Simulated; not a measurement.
# ThPdGe (BaPtSb type): from the first guess to the electronic structure

What volume does ThPdGe (BaPtSb type) take, and is it a metal or an insulator at this level? The pressure is brought towards zero step by step, and the electronic structure follows. The start comes from a prototype table, not from a measured structure.

Program: an electronic-structure code. Level of theory: DFT PBEsol, scalar-relativistic, plane waves, PAW. These are calculated values, not measurements.

1 further run of the same task is left out (it didn't finish).

## 1. Starting point

It takes space group P-6m2 (No. 187, hexagonal). Conventional cell: a = 4.231 Å, b = 4.231 Å, c = 4.557 Å, α = 90.00°, β = 90.00°, γ = 120.00°. Th (site symmetry -6m2) has 6 Pd at 3.34 Å and 6 Ge at 3.34 Å as nearest neighbours. Pd (site symmetry -6m2) is surrounded by 3 Ge at 2.44 Å. Around Ge (site symmetry -6m2) lie 3 Pd at 2.44 Å.

Coordinates:

```
CELL_PARAMETERS angstrom
4.23143 0.00000 0.00000
-2.11572 3.66453 0.00000
0.00000 0.00000 4.55707
ATOMIC_POSITIONS crystal
Th 0.00000 0.00000 0.00000
Pd 0.66667 0.33333 0.50000
Ge 0.33333 0.66667 0.50000
```

## 2. The first run (PBEsol, 6×6×4 mesh)

Input file input.yaml:

```yaml
crystal:
  lattice:
    - [4.2314331793, 0.0, 0.0]
    - [-2.1157165896, 3.6645286277, 0.0]
    - [0.0, 0.0, 4.5570715871]
  atoms:
    - { symbol: Th, position: [0.0, 0.0, 0.0] }
    - { symbol: Pd, position: [0.6666666667, 0.3333333333, 0.5] }
    - { symbol: Ge, position: [0.3333333333, 0.6666666667, 0.5] }
basis:
  ecutwfc: 420
  ecutrho_ratio: 4
kpoints:
  mp_grid: { grid: [6, 6, 4] }
hamiltonian:
  xc: pbesol
scf:
  occupations: { method: gaussian, width: 0.05 }
output:
  forces: true
  stress: true
  eigenvalues: true
```

The program printed, shortened:

```text
Warning: RAYON_NUM_THREADS=4 ignored (pool sized by the plan → 4); use --threads N
[...]
Pseudopotentials: kind: paw
Pseudopotential: Th, paw, valence charge 12, recommended cutoff 420 eV (normal), Th.paw
Pseudopotential: Pd, paw, valence charge 18, recommended cutoff 420 eV (normal), Pd.paw
Pseudopotential: Ge, paw, valence charge 14, recommended cutoff 420 eV (normal), Ge.paw
Functional definition: PBEsol
[...]
Crystal: 3 atoms, lattice volume = 70.663 Å³
Basis set: ecut = 420 eV, 1389 PW (Γ), exchange–correlation on 60×60×64 points (8 copies of the dense FFT grid, shifted against one another)
Bands: 27, of which v1, the nominal top of the filled ones, is band 22 counted from 1 (21 counted from 0)
[...]
SCF iter   7: F=-24218.562635 eV  HF=-24218.562635 eV  |F-HF|=1.36e-8  |Δ(HF+E_count)|=   3.76e-7  Δρ=9.16e-6  dr2=6.19e-8  ethr=2.27e-10  ⟨swp⟩=5.1  Hψ=2411  notcnv=0
[...]
SCF converged after 7 iterations
Free energy (F): -24218.562635 eV
[...]
E sigma→0 (E₀):  -24218.561459 eV
Entropy (-TS):   -0.002353 eV (-0.784 meV/atom)
Fermi energy:    14.049045 eV
[...]
--- Forces (eV/Å), atoms counted from 1 ---
  atom   1  Th    -0.00000000    -0.00000000     0.00000000
  atom   2  Pd    -0.00000000     0.00000000     0.00000000
  atom   3  Ge    -0.00000000    -0.00000000     0.00000000
[...]
--- Stress (GPa, compression-positive) ---
       -3.120406       0.000000       0.000000
        0.000000      -3.120406       0.000000
        0.000000       0.000000     -16.094213
  P = ⅓ Tr σ = -7.4450 GPa (-74.450 kbar)
--- Band table (eV; the first three rows and the last of 21) ---
[... band rows left out ...]
[...]
```

It took 2.4 s on 4 threads of an Arm CPU, shared host; peak memory 0.44 GiB.

This gives: volume 23.554 Å³/atom, pressure -7.45 GPa, no gap.

## 3. Shape and atoms relaxed at this volume (PBEsol, 6×6×4 mesh)

Changes to input.yaml since step 2:

```diff
@@ -22 +22,5 @@
   eigenvalues: true
+relax:
+  f_tol: 0.04
+  max_steps: 40
+  cell: { stress_tol: 0.4, fix: [volume] }
```

The program printed:

```text
Warning: RAYON_NUM_THREADS=4 ignored (pool sized by the plan → 4); use --threads N
Engine: dft, aarch64-unknown-linux-gnu
[... 5 set-up lines as earlier in the session ...]
  exchange = pbesol_x
  correlation = pbesol_c
Crystal: 3 atoms, lattice volume = 70.663 Å³
Basis set: ecut = 420 eV, 1389 PW (Γ), exchange–correlation on 60×60×64 points (8 copies of the dense FFT grid, shifted against one another)
Bands: 27, of which v1, the nominal top of the filled ones, is band 22 counted from 1 (21 counted from 0)
Symmetry: 12 space group operations
Space group: P-6m2 (ITA 187), of the structure as read, at distance tolerance 4.1e-5 Å
k-points: 21 of 144 (time reversal used)
Non-local potential: Th, projectors of the file, l = 0: 3, l = 1: 2, l = 2: 2, l = 3: 3
Non-local potential: Pd, projectors of the file, l = 0: 2, l = 1: 2, l = 2: 2, l = 3: 1
Non-local potential: Ge, projectors of the file, l = 0: 2, l = 1: 2, l = 2: 3, l = 3: 1
PAW form: soft (Blöchl's): semilocal exchange-correlation on the pseudo side does not see the compensation charge
PAW frozen core: Th, regenerated for the run's functional, and the local potential with it (the file was generated under x = pbe(κ = 0.804, μ = 0.2195149727645171), c = pbe(β = 0.06672455060314922))
PAW frozen core: Pd, regenerated for the run's functional, and the local potential with it (the file was generated under x = pbe(κ = 0.804, μ = 0.2195149727645171), c = pbe(β = 0.06672455060314922))
PAW frozen core: Ge, regenerated for the run's functional, and the local potential with it (the file was generated under x = pbe(κ = 0.804, μ = 0.2195149727645171), c = pbe(β = 0.06672455060314922))
PAW one-centre angular grid: Th, 590 points (default); XC on 64 Gauss nodes
PAW one-centre angular grid: Pd, 590 points (default); XC on 64 Gauss nodes
PAW one-centre angular grid: Ge, 590 points (default); XC on 64 Gauss nodes
Initial density: superposition of atomic densities (neutral atoms: chi_scale 0, normalization atom), corrected by the library's trained network
Initial wavefunctions: pseudopotential atomic-orbital guess
Functional: x = pbesol(κ = 0.804, μ = 0.12345679012345678), c = pbesol(β = 0.046)
SCF iter   1: F=—  HF=-24218.569034 eV  |F-HF|=—  |Δ(HF+E_count)|=         —  Δρ=7.55e-3  dr2=4.30e-2  ethr=1.77e-3  ⟨swp⟩=4.2  Hψ=2123  notcnv=0
preconditioner: auto → Resta (q_TF=auto, 2.521 Å⁻¹)  ε∞=4.7  [insulator: Δε(μ)=0.079 eV  Ē_g=13.332 eV  σ=0.050 eV  W_gap=0.71  n_scr=20 (ndim 8)  ℏωp=25.8 eV  f_vac=0.000  D(μ)=1.65/eV (n_scr^D=8)  ε∞_Penn≈4.7]
SCF iter   2: F=—  HF=-24218.565444 eV  |F-HF|=—  |Δ(HF+E_count)|=   3.59e-3  Δρ=4.46e-3  dr2=2.02e-2  ethr=9.78e-5  ⟨swp⟩=2.4  Hψ=1185  notcnv=0  defer=7
preconditioner: auto → Kerker (q_TF=auto, 2.521 Å⁻¹)  [metal: Δε(μ)=0.023 eV  Ē_g=13.382 eV  σ=0.050 eV  W_gap=0.25  n_scr=20 (ndim 8)  ℏωp=25.8 eV  f_vac=0.000  D(μ)=1.73/eV (n_scr^D=8)]
SCF iter   3: F=—  HF=-24218.562792 eV  |F-HF|=—  |Δ(HF+E_count)|=   2.65e-3  Δρ=1.64e-3  dr2=1.43e-3  ethr=4.58e-5  ⟨swp⟩=2.0  Hψ=743  notcnv=0  defer=7
SCF iter   4: F=—  HF=-24218.562637 eV  |F-HF|=—  |Δ(HF+E_count)|=   1.55e-4  Δρ=2.08e-4  dr2=3.96e-5  ethr=3.25e-6  ⟨swp⟩=2.0  Hψ=741  notcnv=0  defer=7
SCF iter   5: F=—  HF=-24218.562639 eV  |F-HF|=—  |Δ(HF+E_count)|=   1.40e-6  Δρ=1.06e-4  dr2=1.02e-5  ethr=8.99e-8  ⟨swp⟩=2.0  Hψ=892  notcnv=0  defer=7
SCF iter   6: F=—  HF=-24218.562636 eV  |F-HF|=—  |Δ(HF+E_count)|=   2.96e-6  Δρ=3.78e-5  dr2=1.73e-6  ethr=2.32e-8  ⟨swp⟩=2.0  Hψ=905  notcnv=0  defer=7
SCF iter   7: F=-24218.562635 eV  HF=-24218.562635 eV  |F-HF|=1.38e-8  |Δ(HF+E_count)|=   3.77e-7  Δρ=9.15e-6  dr2=6.21e-8  ethr=2.27e-10  ⟨swp⟩=5.1  Hψ=2399  notcnv=0
SCF 1 converged in 7 iterations: F = -24218.562635 eV  dr2 = 6.21e-8
relax step   1: F+E_penalty+E_count = -24218.56263522 eV  Δ(F+E_penalty+E_count) = +0.000e0 eV  max|allowed force component| = 1.403e-16 eV/Å  Δτ_max = 0.0000 Å  P = -7.445 GPa  Ω = 70.663 Å³  fix = [volume]  reactions: volume -7.445 GPa  (7 SCF iters, dr2 threshold 1.00e-7 eV, accepted)
[... 13 lines left out ...]
relax step   2: F+E_penalty+E_count = -24218.76159683 eV  Δ(F+E_penalty+E_count) = -1.990e-1 eV  max|allowed force component| = 6.014e-17 eV/Å  Δτ_max = 0.0000 Å  P = -9.173 GPa  Ω = 70.663 Å³  energy of the carried Pulay correction = -3.107e-5 eV  fix = [volume]  reactions: volume -9.173 GPa  (7 SCF iters, dr2 threshold 3.00e-7 eV, accepted)
[... 11 lines left out ...]
relax step   3: F+E_penalty+E_count = -24218.81414252 eV  Δ(F+E_penalty+E_count) = -5.255e-2 eV  max|allowed force component| = 2.467e-17 eV/Å  Δτ_max = 0.0000 Å  P = -10.389 GPa  Ω = 70.663 Å³  energy of the carried Pulay correction = -5.722e-5 eV  fix = [volume]  reactions: volume -10.389 GPa  (7 SCF iters, dr2 threshold 3.00e-7 eV, accepted)
[... 10 lines left out ...]
relax step   4: F+E_penalty+E_count = -24218.82349600 eV  Δ(F+E_penalty+E_count) = -9.353e-3 eV  max|allowed force component| = 8.018e-17 eV/Å  Δτ_max = 0.0000 Å  P = -11.122 GPa  Ω = 70.663 Å³  energy of the carried Pulay correction = -7.206e-5 eV  fix = [volume]  reactions: volume -11.122 GPa  (7 SCF iters, dr2 threshold 3.00e-7 eV, accepted)
[... 11 lines left out ...]
relax step   5: F+E_penalty+E_count = -24218.82435206 eV  Δ(F+E_penalty+E_count) = -8.561e-4 eV  max|allowed force component| = 8.943e-17 eV/Å  Δτ_max = 0.0000 Å  P = -11.074 GPa  Ω = 70.663 Å³  fix = [volume]  reactions: volume -11.074 GPa  stress off target by 3.92e-2 GPa on what of the cell is left free  SCF on the basis re-selected at this cell (its energy is not comparable with the rows above)  (6 SCF iters)
basis re-selected at this cell: Δ(F+E_penalty+E_count) = -8.561e-4 eV, ΔP = +0.048 GPa vs the last step (what re-selecting the basis moved, of the pressure what is left beyond the Pulay correction that the steps carried, after the strain that the cell walked since its last selection, with what the two solves' SCF thresholds leave and, on support functions, any second-order correction that the steps lacked; it is no measure of the basis error at this ecutwfc). The dense FFT grid was sized anew with the basis: this SCF ran on 32×32×30 points, the steps before it on 30×30×32, so part of this shift can come from that change (see relax.cell in the input reference). This SCF's stress stands 3.92e-2 GPa from its target on what of the cell is left free (relax.cell.stress_tol is 4.00e-1 GPa) and its largest allowed force component is 8.94e-17 eV/Å (relax.f_tol is 4.00e-2 eV/Å): within both
SCF converged after 6 iterations
Free energy (F): -24218.824352 eV
Harris-Foulkes:  -24218.824352 eV  (|F-HF|=3.93e-10)
Internal energy: -24218.821108 eV  (E = F + TS)
E sigma→0 (E₀):  -24218.822730 eV
Entropy (-TS):   -0.003244 eV (-1.081 meV/atom)
Fermi energy:    13.905267 eV
--- Per-component energies (eV) ---
  E_band       = -343.776307
  E_kinetic    = 845.600117
  E_local      = -5336.213222  (includes V_loc(G=0)·N_el)
  E_nonlocal   = 796.612678
  E_hartree    = 2246.399144
  E_xc         = -627.648267
  E_vxc        = -452.358253  (∫ρ·V_xc dr)
  E_paw        = -17537.172985  (= ΣΔE_a)
  E_vpaw       = -690.217520  (= ΣTr[D̂ρ^β])
  E_aug_tail   = 0.000531  (compensation charges beyond the density's cutoff)
  E_ewald      = -4607.756894
  E_core_change = 1.357789  (= ΣΔE_core)
  E_smearing   = -0.003244  (= −TS)
  E_closure    = 0.000000  (closes the sum)
  Σ components = -24218.824352   (vs F -24218.824352, Δ=0.00e0)
--- Forces (eV/Å), atoms counted from 1 ---
  atom   1  Th     0.00000000    -0.00000000     0.00000000
  atom   2  Pd     0.00000000     0.00000000     0.00000000
  atom   3  Ge    -0.00000000    -0.00000000     0.00000000
  max |Σ_I F_I| component: 6.48e-17 eV/Å
--- Stress (GPa, compression-positive) ---
      -11.093675       0.000000       0.000000
        0.000000     -11.093675       0.000000
        0.000000       0.000000     -11.034948
  P = ⅓ Tr σ = -11.0741 GPa (-110.741 kbar)
--- Band table (eV; the first three rows and the last of 21) ---
  k-point 0: bands = ["-70.7145", "-36.4790", "-36.4790", "-36.4062", "-26.0033", "-9.9482", "-9.9416", "-9.9416", "-9.9307", "-9.9307", "-3.6951", "-3.6951", "-3.6686", "4.4147", "9.8217", "9.8217", "10.1460", "10.8822", "10.8822", "13.4061", "13.5013", "13.5013", "14.1252", "15.1527", "15.6762", "15.6762", "15.9248"]
[... 3 lines left out ...]
--- Relaxed structure (4 steps of the walk, 4 accepted, 1 SCFs on fresh bases) ---
  F+E_penalty+E_count = -24218.82435206 eV   max|allowed force component| = 8.943e-17 eV/Å   (the final SCF, on the basis selected at the relaxed cell)
  cell:  # Å, volume = 70.6629 Å³
    - [4.488423232461246, -3.0620684147951186e-11, 0.0]
    - [-2.2442116162041046, 3.8870885422630157, 0.0]
    - [0.0, 0.0, 4.050169714687887]
  atoms:
    - { symbol: Th, position: [-8.404467588434636e-35, -4.6716451208037283e-35, 0.0] }
    - { symbol: Pd, position: [0.6666666666666665, 0.33333333333333326, 0.4999999999999999] }
    - { symbol: Ge, position: [0.33333333333333326, 0.6666666666666665, 0.4999999999999999] }
```

Run time: 13 s. Hardware: 4 threads of an Arm CPU, shared host; peak memory 0.47 GiB.

Relaxation path:

```
step  energy from step 1 (meV/atom)  largest force component (eV/Å)  pressure (GPa)  volume (Å³/atom)
   1                            0.0                           0.000           -7.45            23.554
   2                          -66.3                           0.000           -9.17            23.554
   3                          -83.8                           0.000          -10.39            23.554
   4                          -87.0                           0.000          -11.12            23.554
   5                          -87.2                           0.000          -11.07            23.554
```

Step 1 is the start. Step 5 repeats the geometry before it on a plane-wave basis chosen anew for the final cell, which shifts the energy by -0.3 meV/atom.

Result: volume 23.554 Å³/atom, pressure -11.07 GPa, a metal on this mesh.

## 4. Stepping to 22.377 Å³/atom, shape and atoms relaxed (PBEsol, 6×6×4 mesh)

Changes to input.yaml since step 3:

```diff
@@ -2,5 +2,5 @@
   lattice:
-    - [4.2314331793, 0.0, 0.0]
-    - [-2.1157165896, 3.6645286277, 0.0]
-    - [0.0, 0.0, 4.5570715871]
+    - [4.412333563, 0.0, 0.0]
+    - [-2.2061667815, 3.8211929555, 0.0]
+    - [0.0, 0.0, 3.9815095062]
   atoms:
```

The program printed:

```text
Warning: RAYON_NUM_THREADS=4 ignored (pool sized by the plan → 4); use --threads N
[... 8 set-up lines as earlier in the session ...]
Crystal: 3 atoms, lattice volume = 67.130 Å³
Basis set: ecut = 420 eV, 1339 PW (Γ), exchange–correlation on 60×60×54 points (8 copies of the dense FFT grid, shifted against one another)
Bands: 27, of which v1, the nominal top of the filled ones, is band 22 counted from 1 (21 counted from 0)
[... 2 set-up lines as earlier in the session ...]
k-points: 21 of 144 (time reversal used)
[... 13 set-up lines as earlier in the session ...]
SCF iter   1: F=—  HF=-24219.030025 eV  |F-HF|=—  |Δ(HF+E_count)|=         —  Δρ=8.81e-3  dr2=5.83e-2  ethr=1.77e-3  ⟨swp⟩=4.3  Hψ=2124  notcnv=0
preconditioner: auto → Kerker (q_TF=auto, 2.543 Å⁻¹)  [metal: Δε(μ)=0.042 eV  Ē_g=13.506 eV  σ=0.050 eV  W_gap=0.45  n_scr=20 (ndim 8)  ℏωp=26.4 eV  f_vac=0.000  D(μ)=2.47/eV (n_scr^D=20)]
SCF iter   2: F=—  HF=-24219.022163 eV  |F-HF|=—  |Δ(HF+E_count)|=   7.86e-3  Δρ=3.37e-3  dr2=8.72e-3  ethr=1.33e-4  ⟨swp⟩=2.0  Hψ=978  notcnv=0  defer=8
SCF iter   3: F=—  HF=-24219.021197 eV  |F-HF|=—  |Δ(HF+E_count)|=   9.66e-4  Δρ=1.80e-3  dr2=2.34e-3  ethr=1.98e-5  ⟨swp⟩=2.0  Hψ=666  notcnv=0  defer=8
SCF iter   4: F=—  HF=-24219.020677 eV  |F-HF|=—  |Δ(HF+E_count)|=   5.20e-4  Δρ=2.96e-4  dr2=9.72e-5  ethr=5.31e-6  ⟨swp⟩=2.1  Hψ=720  notcnv=0  defer=8
SCF iter   5: F=—  HF=-24219.020626 eV  |F-HF|=—  |Δ(HF+E_count)|=   5.10e-5  Δρ=8.78e-5  dr2=8.46e-6  ethr=2.21e-7  ⟨swp⟩=2.0  Hψ=712  notcnv=0  defer=8
SCF iter   6: F=—  HF=-24219.020625 eV  |F-HF|=—  |Δ(HF+E_count)|=   1.47e-6  Δρ=2.73e-5  dr2=4.53e-7  ethr=1.92e-8  ⟨swp⟩=2.0  Hψ=903  notcnv=0  defer=8
SCF iter   7: F=—  HF=-24219.020624 eV  |F-HF|=—  |Δ(HF+E_count)|=   3.03e-7  Δρ=1.31e-5  dr2=9.30e-8  ethr=2.27e-10  ⟨swp⟩=7.7  Hψ=2539  notcnv=0
SCF iter   8: F=-24219.020624 eV  HF=-24219.020624 eV  |F-HF|=1.43e-9  |Δ(HF+E_count)|=   6.77e-8  Δρ=3.30e-6  dr2=5.93e-9  ethr=2.11e-10  ⟨swp⟩=4.0  Hψ=1760  notcnv=0
SCF 1 converged in 8 iterations: F = -24219.020624 eV  dr2 = 5.93e-9
relax step   1: F+E_penalty+E_count = -24219.02062439 eV  Δ(F+E_penalty+E_count) = +0.000e0 eV  max|allowed force component| = 1.311e-16 eV/Å  Δτ_max = 0.0000 Å  P = -6.483 GPa  Ω = 67.130 Å³  fix = [volume]  reactions: volume -6.483 GPa  (8 SCF iters, dr2 threshold 1.00e-7 eV, accepted)
[... 13 lines left out ...]
relax step   2: F+E_penalty+E_count = -24219.03516191 eV  Δ(F+E_penalty+E_count) = -1.454e-2 eV  max|allowed force component| = 8.018e-17 eV/Å  Δτ_max = 0.0000 Å  P = -7.037 GPa  Ω = 67.130 Å³  energy of the carried Pulay correction = -1.345e-5 eV  fix = [volume]  reactions: volume -7.037 GPa  (7 SCF iters, dr2 threshold 3.00e-7 eV, accepted)
[... 9 lines left out ...]
relax step   3: F+E_penalty+E_count = -24219.06059142 eV  Δ(F+E_penalty+E_count) = -2.543e-2 eV  max|allowed force component| = 1.604e-16 eV/Å  Δτ_max = 0.0000 Å  P = -8.214 GPa  Ω = 67.130 Å³  energy of the carried Pulay correction = -4.734e-5 eV  fix = [volume]  reactions: volume -8.214 GPa  (6 SCF iters, dr2 threshold 3.00e-7 eV, accepted)
[... 10 lines left out ...]
relax step   4: F+E_penalty+E_count = -24219.06204201 eV  Δ(F+E_penalty+E_count) = -1.451e-3 eV  max|allowed force component| = 1.357e-16 eV/Å  Δτ_max = 0.0000 Å  P = -7.915 GPa  Ω = 67.130 Å³  energy of the carried Pulay correction = -3.812e-5 eV  fix = [volume]  reactions: volume -7.915 GPa  (6 SCF iters, dr2 threshold 3.00e-7 eV, accepted)
[... 13 lines left out ...]
relax step   5: F+E_penalty+E_count = -24219.06204994 eV  Δ(F+E_penalty+E_count) = -7.930e-6 eV  max|allowed force component| = 1.604e-16 eV/Å  Δτ_max = 0.0000 Å  P = -7.911 GPa  Ω = 67.130 Å³  fix = [volume]  reactions: volume -7.911 GPa  stress off target by 3.01e-1 GPa on what of the cell is left free  SCF on the basis re-selected at this cell (its energy is not comparable with the rows above)  (6 SCF iters)
basis re-selected at this cell: Δ(F+E_penalty+E_count) = -7.930e-6 eV, ΔP = +0.004 GPa vs the last step (what re-selecting the basis moved, of the pressure what is left beyond the Pulay correction that the steps carried, after the strain that the cell walked since its last selection, with what the two solves' SCF thresholds leave and, on support functions, any second-order correction that the steps lacked; it is no measure of the basis error at this ecutwfc). The dense FFT grid was sized anew with the basis: this SCF ran on 32×32×27 points, the steps before it on 30×30×27, so part of this shift can come from that change (see relax.cell in the input reference). This SCF's stress stands 3.01e-1 GPa from its target on what of the cell is left free (relax.cell.stress_tol is 4.00e-1 GPa) and its largest allowed force component is 1.60e-16 eV/Å (relax.f_tol is 4.00e-2 eV/Å): within both
SCF converged after 6 iterations
Free energy (F): -24219.062050 eV
Harris-Foulkes:  -24219.062050 eV  (|F-HF|=7.28e-12)
Internal energy: -24219.060644 eV  (E = F + TS)
E sigma→0 (E₀):  -24219.061347 eV
Entropy (-TS):   -0.001406 eV (-0.469 meV/atom)
Fermi energy:    14.772674 eV
--- Per-component energies (eV) ---
  E_band       = -307.177094
  E_kinetic    = 848.411134
  E_local      = -5150.704406  (includes V_loc(G=0)·N_el)
  E_nonlocal   = 796.461369
  E_hartree    = 2171.370266
  E_xc         = -629.087691
  E_vxc        = -454.251563  (∫ρ·V_xc dr)
  E_paw        = -17536.983786  (= ΣΔE_a)
  E_vpaw       = -689.834620  (= ΣTr[D̂ρ^β])
  E_aug_tail   = 0.000505  (compensation charges beyond the density's cutoff)
  E_ewald      = -4719.885824
  E_core_change = 1.357789  (= ΣΔE_core)
  E_smearing   = -0.001406  (= −TS)
  E_closure    = 0.000000  (closes the sum)
  Σ components = -24219.062050   (vs F -24219.062050, Δ=0.00e0)
--- Forces (eV/Å), atoms counted from 1 ---
  atom   1  Th    -0.00000000     0.00000000     0.00000000
  atom   2  Pd     0.00000000     0.00000000     0.00000000
  atom   3  Ge     0.00000000    -0.00000000     0.00000000
  max |Σ_I F_I| component: 3.70e-17 eV/Å
--- Stress (GPa, compression-positive) ---
       -7.760243       0.000000       0.000000
        0.000000      -7.760243       0.000000
        0.000000       0.000000      -8.212130
  P = ⅓ Tr σ = -7.9109 GPa (-79.109 kbar)
--- Band table (eV; the first three rows and the last of 21) ---
  k-point 0: bands = ["-69.8841", "-35.6585", "-35.6585", "-35.5682", "-24.9230", "-9.1976", "-9.1874", "-9.1874", "-9.1629", "-9.1629", "-2.6950", "-2.6950", "-2.4908", "5.0752", "10.5865", "10.5865", "10.8774", "11.7164", "11.7164", "14.0201", "14.0937", "14.0937", "15.3680", "16.0462", "16.6203", "16.6203", "17.0382"]
[... 3 lines left out ...]
--- Relaxed structure (4 steps of the walk, 4 accepted, 1 SCFs on fresh bases) ---
  F+E_penalty+E_count = -24219.06204994 eV   max|allowed force component| = 1.604e-16 eV/Å   (the final SCF, on the basis selected at the relaxed cell)
  cell:  # Å, volume = 67.1298 Å³
    - [4.504256461042451, 8.363674574084475e-34, 0.0]
    - [-2.2521282305212256, 3.9008005204229557, 0.0]
    - [0.0, 0.0, 3.8206584032426942]
  atoms:
    - { symbol: Th, position: [2.4504227903049026e-35, 1.8480467256250651e-34, 0.0] }
    - { symbol: Pd, position: [0.6666666666666667, 0.33333333333333337, 0.5] }
    - { symbol: Ge, position: [0.33333333333333337, 0.6666666666666667, 0.5] }
```

Run time: 13 s. Hardware: 4 threads of an Arm CPU, shared host; peak memory 0.51 GiB.

The steps of the relaxation:

```
step  energy from step 1 (meV/atom)  largest force component (eV/Å)  pressure (GPa)  volume (Å³/atom)
   1                            0.0                           0.000           -6.48            22.377
   2                           -4.8                           0.000           -7.04            22.377
   3                          -13.3                           0.000           -8.21            22.377
   4                          -13.8                           0.000           -7.91            22.377
   5                          -13.8                           0.000           -7.91            22.377
```

Step 1 is the start. Step 5 repeats the geometry before it on a plane-wave basis chosen anew for the final cell, which leaves the energy as it was.

Result: volume 22.377 Å³/atom, pressure -7.91 GPa, metallic.

[end of part 1 of 3]
